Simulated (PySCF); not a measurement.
# C₄H₁₀Si: NMR shifts at several levels of theory

How much do the NMR shifts of C₄H₁₀Si (`C1CC[SiH2]C1`) depend on the level of theory, and what does each level cost?

Programs: PySCF 2.14.0, with density-fitted response routines of our own. Each step states its level of theory. These are calculated values for one molecule in the gas phase, unless marked as measured. Atoms count from 0, in the outputs and in this text.

## 1. The starting structure

15 atoms, charge 0, multiplicity 1; geometry from: PBE0-D3(BJ)/def2-SVP.

Bonds of the start (Å): C0–C1 1.53, C1–C2 1.54, C2–Si3 1.90, Si3–C4 1.90, C4–C0 1.54, C0–H5 1.10, C0–H6 1.10, C1–H7 1.10, C1–H8 1.10, C2–H9 1.10, C2–H10 1.10, Si3–H11 1.50, Si3–H12 1.50, C4–H13 1.10, C4–H14 1.10.

## 2. Shielding tensors: PBE0/6-31G*

The job: settings as JSON, then the geometry in Å.

```
{"job": {"kind": "nmr", "xc": "PBE0", "basis": "6-31G*", "pop": true}, "charge": 0, "multiplicity": 1}
C     -0.632111    -0.854299    -0.295984
C     -0.777371     0.618082     0.101103
C      0.481270     1.376664    -0.351328
Si     1.879172     0.126650    -0.038426
C      0.729112    -1.369414     0.200329
H     -1.468844    -1.460097     0.089167
H     -0.673903    -0.930664    -1.397416
H     -0.871395     0.683579     1.200025
H     -1.697676     1.058829    -0.316142
H      0.429869     1.592854    -1.431772
H      0.609026     2.340755     0.163181
H      2.817721    -0.008423    -1.196663
H      2.695252     0.431327     1.178850
H      1.055204    -2.283457    -0.317427
H      0.679055    -1.610324     1.275924
```

Method: GIAO PBE0/6-31G* NMR shielding, non-relativistic, gas phase.

Command:

```
$ OMP_NUM_THREADS=1 python probes_run.py task.json out
```

The driver reads the jobs from task.json and runs them one after another.

Output:

```text
coarse grid: 12168 points
cycle   1  E = -447.6072563816  dE =  2.835e-01  |g| = 4.148e-01  |ddm| = 3.190e+00
cycle   2  E = -447.5823650930  dE =  2.489e-02  |g| = 5.138e-01  |ddm| = 9.212e-01
cycle   3  E = -447.6545544904  dE = -7.219e-02  |g| = 2.682e-02  |ddm| = 5.361e-01
cycle   4  E = -447.6547479777  dE = -1.935e-04  |g| = 6.829e-03  |ddm| = 4.048e-02
cycle   5  E = -447.6547588887  dE = -1.091e-05  |g| = 2.331e-03  |ddm| = 9.886e-03
cycle   6  E = -447.6547603953  dE = -1.507e-06  |g| = 3.713e-04  |ddm| = 2.571e-03
final grid: 110480 points
cycle   7  E = -447.6033651806  dE = -1.683e-05  |g| = 7.299e-03  |ddm| = 1.771e-02
cycle   8  E = -447.6033561360  dE =  9.045e-06  |g| = 9.395e-03  |ddm| = 1.607e-02
cycle   9  E = -447.6033798484  dE = -2.371e-05  |g| = 2.730e-04  |ddm| = 9.098e-03
cycle  10  E = -447.6033798678  dE = -1.930e-08  |g| = 5.488e-05  |ddm| = 3.787e-04
cycle  11  E = -447.6033798685  dE = -7.697e-10  |g| = 1.955e-05  |ddm| = 9.756e-05
converged SCF energy = -447.6033798685

GIAO shielding tensors (ppm)
atom      isotropic    diamagn.    paramagn.     s11        s22        s33       span
  0 C      165.566     244.340     -78.774    147.175    169.894    179.630     32.456
  1 C      165.571     244.549     -78.978    147.148    169.960    179.605     32.457
  2 C      185.212     246.514     -61.302    171.193    180.592    203.851     32.658
  3 Si     425.783     881.525    -455.742    375.985    428.451    472.913     96.928
  4 C      185.462     246.672     -61.210    171.509    180.754    204.124     32.615
  5 H       29.944      29.714       0.230     24.697     28.147     36.989     12.292
  6 H       30.694      30.465       0.229     26.056     28.784     37.243     11.186
  7 H       30.691      30.540       0.151     26.087     28.754     37.233     11.147
  8 H       29.948      29.806       0.142     24.702     28.134     37.007     12.305
  9 H       31.284      29.559       1.724     26.524     28.512     38.815     12.291
 10 H       30.973      28.886       2.087     26.203     28.105     38.611     12.408
 11 H       27.583      29.010      -1.427     24.330     25.140     33.279      8.949
 12 H       27.595      29.074      -1.480     24.332     25.151     33.301      8.968
 13 H       30.986      28.833       2.153     26.192     28.133     38.635     12.443
 14 H       31.262      29.569       1.693     26.470     28.506     38.811     12.341
```

It took 7.4 s on 1 thread of Arm Neoverse V1, shared host; peak memory 0.58 GiB.

Shifts follow as δ = σ(reference) − σ, with reference shieldings (ppm) from runs at the same level and on the same kind of geometry: 1H TMS 31.96, 13C TMS 194.1, 29Si TMS 418.1. The references are single molecules in the gas phase. Atoms listed in one row are averaged.

```
            atoms                                                environment  σ (ppm)  δ (ppm)
           C0, C1                                          sp3 CH2 in a ring    165.6     28.6
           C2, C4                                       sp3 CH2 bonded to Si    185.3      8.8
         H11, H12  hydrogen on a silicon bonded to 2 C, in a 5-membered ring    27.59     4.37
   H5, H6, H7, H8                           hydrogen on an sp3 CH2 in a ring    30.32     1.64
H9, H10, H13, H14                        hydrogen on an sp3 CH2 bonded to Si    31.13     0.84
              Si3           silicon bonded to 2 C, 2 H, in a 5-membered ring    425.8     -7.7
```

The run also stored atomic charges by several schemes (e):

```csv
atoms,Mulliken,IAO,Hirshfeld,ESP fit
"C0, C1",-0.34,-0.24,-0.05,-0.02
"C2, C4",-0.55,-0.53,-0.15,-0.23
Si3,0.49,0.71,0.29,0.33
```

Mayer bond orders: C0–C1 0.99, C1–C2 0.99, C2–Si3 0.95, Si3–C4 0.95, C4–C0 0.99.

Ring of atoms C0, C1, C2, Si3, C4: NICS(0) -4.4, NICS(1) -3.6, NICS(1)zz -2.7 ppm (means of both faces). The ring holds saturated atoms, so no π current runs round it: these values come from its σ bonds, any local π bonds and neighbouring rings, and say nothing of aromaticity.

## 3. Nuclear shieldings: PBE0/6-311+G(2d,p)

Same as in step 2 but for these lines:

```diff
@@ -1,2 +1,2 @@
-{"job": {"kind": "nmr", "xc": "PBE0", "basis": "6-31G*", "pop": true}, "charge": 0, "multiplicity": 1}
+{"job": {"kind": "nmr", "xc": "PBE0", "basis": "6-311+G(2d,p)", "pop": true}, "charge": 0, "multiplicity": 1}
 C     -0.632111    -0.854299    -0.295984
```

With the program's defaults for keys left out, this is: GIAO PBE0/6-311+G(2d,p) NMR shielding, non-relativistic, gas phase.

Output:

```text
coarse grid: 12168 points
cycle   1  E = -447.6333601199  dE =  2.705e-01  |g| = 4.268e-01  |ddm| = 3.017e+00
cycle   2  E = -447.6017631140  dE =  3.160e-02  |g| = 5.460e-01  |ddm| = 8.806e-01
cycle   3  E = -447.6799691201  dE = -7.821e-02  |g| = 4.317e-02  |ddm| = 5.618e-01
cycle   4  E = -447.6803818984  dE = -4.128e-04  |g| = 1.248e-02  |ddm| = 5.501e-02
cycle   5  E = -447.6804126224  dE = -3.072e-05  |g| = 4.238e-03  |ddm| = 1.493e-02
cycle   6  E = -447.6804171906  dE = -4.568e-06  |g| = 7.019e-04  |ddm| = 3.550e-03
final grid: 110480 points
cycle   7  E = -447.6771167661  dE = -4.365e-05  |g| = 6.936e-03  |ddm| = 7.176e-02
cycle   8  E = -447.6771070998  dE =  9.666e-06  |g| = 9.229e-03  |ddm| = 1.525e-02
cycle   9  E = -447.6771291369  dE = -2.204e-05  |g| = 3.997e-04  |ddm| = 8.279e-03
cycle  10  E = -447.6771291740  dE = -3.714e-08  |g| = 9.847e-05  |ddm| = 5.571e-04
cycle  11  E = -447.6771291761  dE = -2.050e-09  |g| = 3.983e-05  |ddm| = 1.378e-04
cycle  12  E = -447.6771291765  dE = -3.839e-10  |g| = 6.317e-06  |ddm| = 3.417e-05
converged SCF energy = -447.6771291765

GIAO shielding tensors (ppm)
atom      isotropic    diamagn.    paramagn.     s11        s22        s33       span
  0 C      156.111     239.865     -83.754    136.439    160.307    171.587     35.148
  1 C      156.121     240.318     -84.197    136.444    160.400    171.520     35.076
  2 C      177.205     241.206     -64.001    162.893    171.551    197.170     34.277
  3 Si     372.080     877.839    -505.758    318.533    371.803    425.906    107.373
  4 C      177.483     241.145     -63.662    163.225    171.739    197.485     34.260
  5 H       29.447      29.042       0.405     24.254     27.627     36.460     12.206
  6 H       30.401      30.130       0.271     25.703     28.538     36.963     11.260
  7 H       30.400      30.285       0.116     25.741     28.510     36.951     11.210
  8 H       29.450      29.208       0.243     24.257     27.614     36.479     12.222
  9 H       30.906      29.520       1.386     26.278     28.152     38.288     12.010
 10 H       30.472      29.227       1.245     26.061     27.578     37.776     11.715
 11 H       27.125      28.446      -1.321     23.976     24.656     32.743      8.767
 12 H       27.142      28.430      -1.288     23.982     24.677     32.767      8.785
 13 H       30.485      29.183       1.302     26.051     27.606     37.799     11.748
 14 H       30.886      29.463       1.423     26.228     28.148     38.282     12.054
```

Run time: 21 s. Hardware: 1 thread of Arm Neoverse V1, shared host; peak memory 0.95 GiB.

In short: δ C0 30.3, C2 9.1, Si3 -27.6, H11 4.38, H5 1.59 ppm (means over like atoms).

## 4. Shielding tensors: PBE0/def2-SVP

Same as in step 3 but for these lines:

```diff
@@ -1,2 +1,2 @@
-{"job": {"kind": "nmr", "xc": "PBE0", "basis": "6-311+G(2d,p)", "pop": true}, "charge": 0, "multiplicity": 1}
+{"job": {"kind": "nmr", "xc": "PBE0", "basis": "def2-SVP", "pop": true}, "charge": 0, "multiplicity": 1}
 C     -0.632111    -0.854299    -0.295984
```

With the program's defaults for keys left out, this is: GIAO PBE0/def2-SVP NMR shielding, non-relativistic, gas phase.

Output:

```text
coarse grid: 12168 points
cycle   1  E = -447.3226979399  dE =  2.458e-01  |g| = 3.734e-01  |ddm| = 3.649e+00
cycle   2  E = -447.3026784763  dE =  2.002e-02  |g| = 4.655e-01  |ddm| = 8.855e-01
cycle   3  E = -447.3621335417  dE = -5.946e-02  |g| = 2.942e-02  |ddm| = 5.050e-01
cycle   4  E = -447.3623550635  dE = -2.215e-04  |g| = 8.596e-03  |ddm| = 4.809e-02
cycle   5  E = -447.3623726806  dE = -1.762e-05  |g| = 2.813e-03  |ddm| = 1.447e-02
cycle   6  E = -447.3623748562  dE = -2.176e-06  |g| = 4.937e-04  |ddm| = 3.248e-03
final grid: 110480 points
cycle   7  E = -447.4223430945  dE = -1.883e-05  |g| = 6.878e-03  |ddm| = 2.513e-02
cycle   8  E = -447.4223340218  dE =  9.073e-06  |g| = 9.015e-03  |ddm| = 1.553e-02
cycle   9  E = -447.4223559801  dE = -2.196e-05  |g| = 2.270e-04  |ddm| = 9.108e-03
cycle  10  E = -447.4223559943  dE = -1.420e-08  |g| = 4.049e-05  |ddm| = 4.185e-04
cycle  11  E = -447.4223559947  dE = -3.959e-10  |g| = 1.604e-05  |ddm| = 8.507e-05
converged SCF energy = -447.4223559947

GIAO shielding tensors (ppm)
atom      isotropic    diamagn.    paramagn.     s11        s22        s33       span
  0 C      165.410     245.795     -80.385    146.310    169.552    180.369     34.059
  1 C      165.417     245.877     -80.461    146.299    169.657    180.295     33.996
  2 C      185.637     246.843     -61.206    171.450    181.033    204.430     32.980
  3 Si     438.644     881.689    -443.045    390.196    435.396    490.339    100.144
  4 C      185.916     246.994     -61.078    171.809    181.209    204.730     32.921
  5 H       29.528      29.846      -0.318     24.272     27.428     36.884     12.612
  6 H       30.439      31.296      -0.857     25.837     28.316     37.164     11.327
  7 H       30.438      31.591      -1.153     25.870     28.288     37.158     11.288
  8 H       29.531      29.910      -0.379     24.275     27.415     36.903     12.628
  9 H       30.832      30.118       0.713     26.126     27.918     38.450     12.324
 10 H       30.489      29.322       1.167     25.841     27.424     38.201     12.359
 11 H       27.169      28.894      -1.725     23.896     24.654     32.958      9.061
 12 H       27.185      28.963      -1.778     23.900     24.673     32.981      9.081
 13 H       30.502      29.136       1.366     25.831     27.452     38.223     12.392
 14 H       30.811      30.221       0.590     26.078     27.911     38.445     12.367
```

Wall time 9.2 s (1 thread of Arm Neoverse V1, shared host); peak memory 0.69 GiB.

In short: δ C0 28.3, C2 7.9, Si3 -31.5, H11 4.16, H5 1.36 ppm (means over like atoms).

## 5. Nuclear shieldings: PBE0/def2-TZVP

Same as in step 4 but for these lines:

```diff
@@ -1,2 +1,2 @@
-{"job": {"kind": "nmr", "xc": "PBE0", "basis": "def2-SVP", "pop": true}, "charge": 0, "multiplicity": 1}
+{"job": {"kind": "nmr", "xc": "PBE0", "basis": "def2-TZVP", "pop": true}, "charge": 0, "multiplicity": 1}
 C     -0.632111    -0.854299    -0.295984
```

Level: GIAO PBE0/def2-TZVP NMR shielding, non-relativistic, gas phase.

Output:

```text
coarse grid: 12168 points
cycle   1  E = -447.6520426969  dE =  2.682e-01  |g| = 4.279e-01  |ddm| = 2.645e+00
cycle   2  E = -447.6190774880  dE =  3.297e-02  |g| = 5.535e-01  |ddm| = 7.667e-01
cycle   3  E = -447.6995552225  dE = -8.048e-02  |g| = 4.067e-02  |ddm| = 4.627e-01
cycle   4  E = -447.6999317217  dE = -3.765e-04  |g| = 1.272e-02  |ddm| = 3.953e-02
cycle   5  E = -447.6999648754  dE = -3.315e-05  |g| = 4.217e-03  |ddm| = 1.185e-02
cycle   6  E = -447.6999693752  dE = -4.500e-06  |g| = 6.927e-04  |ddm| = 3.317e-03
final grid: 110480 points
cycle   7  E = -447.6893171557  dE = -5.042e-05  |g| = 7.317e-03  |ddm| = 5.051e-02
cycle   8  E = -447.6893065548  dE =  1.060e-05  |g| = 9.650e-03  |ddm| = 1.235e-02
cycle   9  E = -447.6893305270  dE = -2.397e-05  |g| = 4.403e-04  |ddm| = 7.163e-03
cycle  10  E = -447.6893305733  dE = -4.630e-08  |g| = 1.126e-04  |ddm| = 4.462e-04
cycle  11  E = -447.6893305760  dE = -2.773e-09  |g| = 4.037e-05  |ddm| = 1.267e-04
cycle  12  E = -447.6893305764  dE = -4.031e-10  |g| = 6.954e-06  |ddm| = 3.526e-05
converged SCF energy = -447.6893305764

GIAO shielding tensors (ppm)
atom      isotropic    diamagn.    paramagn.     s11        s22        s33       span
  0 C      155.514     243.002     -87.488    136.034    159.548    170.958     34.924
  1 C      155.532     243.231     -87.699    136.050    159.647    170.898     34.848
  2 C      177.255     242.169     -64.914    162.672    171.396    197.698     35.026
  3 Si     360.322     877.195    -516.873    305.869    359.764    415.332    109.463
  4 C      177.547     242.121     -64.574    163.030    171.578    198.032     35.001
  5 H       29.412      29.586      -0.174     24.263     27.627     36.347     12.084
  6 H       30.359      30.673      -0.314     25.662     28.519     36.896     11.233
  7 H       30.358      30.891      -0.533     25.700     28.491     36.883     11.182
  8 H       29.416      29.680      -0.265     24.267     27.614     36.366     12.099
  9 H       30.891      29.339       1.552     26.287     28.124     38.263     11.976
 10 H       30.442      28.796       1.646     26.050     27.538     37.739     11.690
 11 H       27.063      28.998      -1.935     23.986     24.595     32.608      8.622
 12 H       27.081      29.052      -1.970     23.993     24.617     32.634      8.640
 13 H       30.456      28.692       1.764     26.040     27.567     37.762     11.722
 14 H       30.872      29.354       1.517     26.239     28.120     38.256     12.016
```

Wall time 24 s (1 thread of Arm Neoverse V1, shared host); peak memory 0.94 GiB.

This run: δ C0 31.1, C2 9.3, Si3 -28.8, H11 4.41, H5 1.59 ppm (means over like atoms).

## 6. Shielding tensors: PBE0/cc-pVDZ

Same as in step 5 but for these lines:

```diff
@@ -1,2 +1,2 @@
-{"job": {"kind": "nmr", "xc": "PBE0", "basis": "def2-TZVP", "pop": true}, "charge": 0, "multiplicity": 1}
+{"job": {"kind": "nmr", "xc": "PBE0", "basis": "cc-pVDZ", "pop": true}, "charge": 0, "multiplicity": 1}
 C     -0.632111    -0.854299    -0.295984
```

Method: GIAO PBE0/cc-pVDZ NMR shielding, non-relativistic, gas phase.

Output:

```text
coarse grid: 12168 points
cycle   1  E = -447.5740264544  dE =  3.201e-01  |g| = 3.900e-01  |ddm| = 6.663e+00
cycle   2  E = -447.5494505770  dE =  2.458e-02  |g| = 4.946e-01  |ddm| = 1.606e+00
cycle   3  E = -447.6165080848  dE = -6.706e-02  |g| = 3.088e-02  |ddm| = 8.411e-01
cycle   4  E = -447.6167644557  dE = -2.564e-04  |g| = 9.025e-03  |ddm| = 6.027e-02
cycle   5  E = -447.6167840870  dE = -1.963e-05  |g| = 3.056e-03  |ddm| = 2.425e-02
cycle   6  E = -447.6167866759  dE = -2.589e-06  |g| = 5.001e-04  |ddm| = 6.384e-03
final grid: 110480 points
cycle   7  E = -447.6281116704  dE = -1.540e-05  |g| = 7.514e-03  |ddm| = 5.027e-02
cycle   8  E = -447.6281002470  dE =  1.142e-05  |g| = 9.961e-03  |ddm| = 2.912e-02
cycle   9  E = -447.6281270498  dE = -2.680e-05  |g| = 2.895e-04  |ddm| = 1.646e-02
cycle  10  E = -447.6281270741  dE = -2.431e-08  |g| = 4.222e-05  |ddm| = 5.607e-04
cycle  11  E = -447.6281270745  dE = -4.031e-10  |g| = 2.106e-05  |ddm| = 1.203e-04
converged SCF energy = -447.6281270745

GIAO shielding tensors (ppm)
atom      isotropic    diamagn.    paramagn.     s11        s22        s33       span
  0 C      165.867     244.962     -79.096    146.501    170.341    180.758     34.257
  1 C      165.867     245.051     -79.185    146.487    170.445    180.668     34.181
  2 C      186.683     243.159     -56.476    172.467    180.983    206.599     34.131
  3 Si     443.821     883.682    -439.861    392.545    445.308    493.608    101.063
  4 C      186.957     243.228     -56.270    172.778    181.197    206.897     34.119
  5 H       29.312      29.692      -0.380     24.132     27.375     36.427     12.295
  6 H       30.241      30.968      -0.728     25.633     28.173     36.917     11.284
  7 H       30.239      31.297      -1.058     25.667     28.143     36.906     11.239
  8 H       29.314      29.754      -0.440     24.132     27.362     36.447     12.315
  9 H       30.680      29.514       1.166     25.928     27.864     38.247     12.318
 10 H       30.272      28.794       1.478     25.754     27.355     37.707     11.953
 11 H       27.191      29.248      -2.056     23.900     24.561     33.113      9.212
 12 H       27.209      29.355      -2.146     23.906     24.581     33.139      9.232
 13 H       30.287      28.601       1.685     25.744     27.383     37.732     11.988
 14 H       30.660      29.613       1.046     25.880     27.860     38.239     12.359
```

Wall time 9.8 s (1 thread of Arm Neoverse V1, shared host); peak memory 0.71 GiB.

Key values: δ C0 30.9, C2 9.9, Si3 -25.2, H11 4.09, H5 1.51 ppm (means over like atoms).

## 7. Nuclear shieldings: PBE0/cc-pVTZ

Same as in step 6 but for these lines:

```diff
@@ -1,2 +1,2 @@
-{"job": {"kind": "nmr", "xc": "PBE0", "basis": "cc-pVDZ", "pop": true}, "charge": 0, "multiplicity": 1}
+{"job": {"kind": "nmr", "xc": "PBE0", "basis": "cc-pVTZ", "pop": true}, "charge": 0, "multiplicity": 1}
 C     -0.632111    -0.854299    -0.295984
```

Method: GIAO PBE0/cc-pVTZ NMR shielding, non-relativistic, gas phase.

Output:

```text
coarse grid: 12168 points
cycle   1  E = -447.6434663322  dE =  2.713e-01  |g| = 4.262e-01  |ddm| = 7.277e+00
cycle   2  E = -447.6109149851  dE =  3.255e-02  |g| = 5.523e-01  |ddm| = 1.627e+00
cycle   3  E = -447.6912040681  dE = -8.029e-02  |g| = 3.962e-02  |ddm| = 8.993e-01
cycle   4  E = -447.6915677631  dE = -3.637e-04  |g| = 1.229e-02  |ddm| = 6.213e-02
cycle   5  E = -447.6915996338  dE = -3.187e-05  |g| = 4.106e-03  |ddm| = 2.437e-02
cycle   6  E = -447.6916039092  dE = -4.275e-06  |g| = 7.089e-04  |ddm| = 7.496e-03
final grid: 110480 points
cycle   7  E = -447.6893034522  dE = -6.600e-05  |g| = 7.634e-03  |ddm| = 1.230e-01
cycle   8  E = -447.6892920228  dE =  1.143e-05  |g| = 1.005e-02  |ddm| = 2.847e-02
cycle   9  E = -447.6893179886  dE = -2.597e-05  |g| = 4.539e-04  |ddm| = 1.582e-02
cycle  10  E = -447.6893180398  dE = -5.118e-08  |g| = 1.142e-04  |ddm| = 7.626e-04
cycle  11  E = -447.6893180427  dE = -2.877e-09  |g| = 4.253e-05  |ddm| = 2.425e-04
cycle  12  E = -447.6893180431  dE = -4.535e-10  |g| = 6.993e-06  |ddm| = 7.882e-05
converged SCF energy = -447.6893180431

GIAO shielding tensors (ppm)
atom      isotropic    diamagn.    paramagn.     s11        s22        s33       span
  0 C      156.419     241.600     -85.181    136.985    160.474    171.799     34.814
  1 C      156.436     241.861     -85.425    136.995    160.572    171.743     34.748
  2 C      177.946     238.632     -60.685    163.420    171.822    198.597     35.177
  3 Si     383.929     887.829    -503.900    332.419    385.035    434.332    101.913
  4 C      178.222     238.589     -60.367    163.752    172.002    198.913     35.161
  5 H       29.213      29.697      -0.484     23.983     27.356     36.301     12.318
  6 H       30.179      30.596      -0.417     25.452     28.267     36.817     11.366
  7 H       30.178      30.817      -0.639     25.490     28.240     36.804     11.314
  8 H       29.217      29.790      -0.573     23.986     27.343     36.321     12.334
  9 H       30.688      29.173       1.515     25.994     27.858     38.212     12.218
 10 H       30.243      28.707       1.536     25.756     27.259     37.713     11.957
 11 H       27.080      28.750      -1.670     23.924     24.561     32.754      8.830
 12 H       27.099      28.859      -1.760     23.933     24.584     32.780      8.847
 13 H       30.256      28.613       1.643     25.745     27.287     37.736     11.990
 14 H       30.668      29.192       1.475     25.944     27.855     38.205     12.261
```

Run time: 36 s. Hardware: 1 thread of Arm Neoverse V1, shared host; peak memory 1 GiB.

In short: δ C0 30.9, C2 9.2, Si3 -23.9, H11 4.20, H5 1.59 ppm (means over like atoms).

[end of part 1 of 2]
